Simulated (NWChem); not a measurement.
```
       SMILES  formula  geometry optimised at
-  ----------  -------  ---------------------
A   C(=C)=CCl   C3H3Cl          PBE0/def2-SVP
B  [Cl][TiH3]   TiH3Cl          PBE0/def2-SVP
C  [Cl][ZrH3]   ZrH3Cl          PBE0/def2-SVP
D     C=C=CBr   C3H3Br          PBE0/def2-SVP
```

Q: Rank by lowest singlet excitation energy, lowest first, as NWChem gives it at CAM-B3LYP/def2-SVPD, TDA; def2 core potentials past Kr.

A: B (3.32 eV), C (4.15 eV), D (4.70 eV), A (4.97 eV)
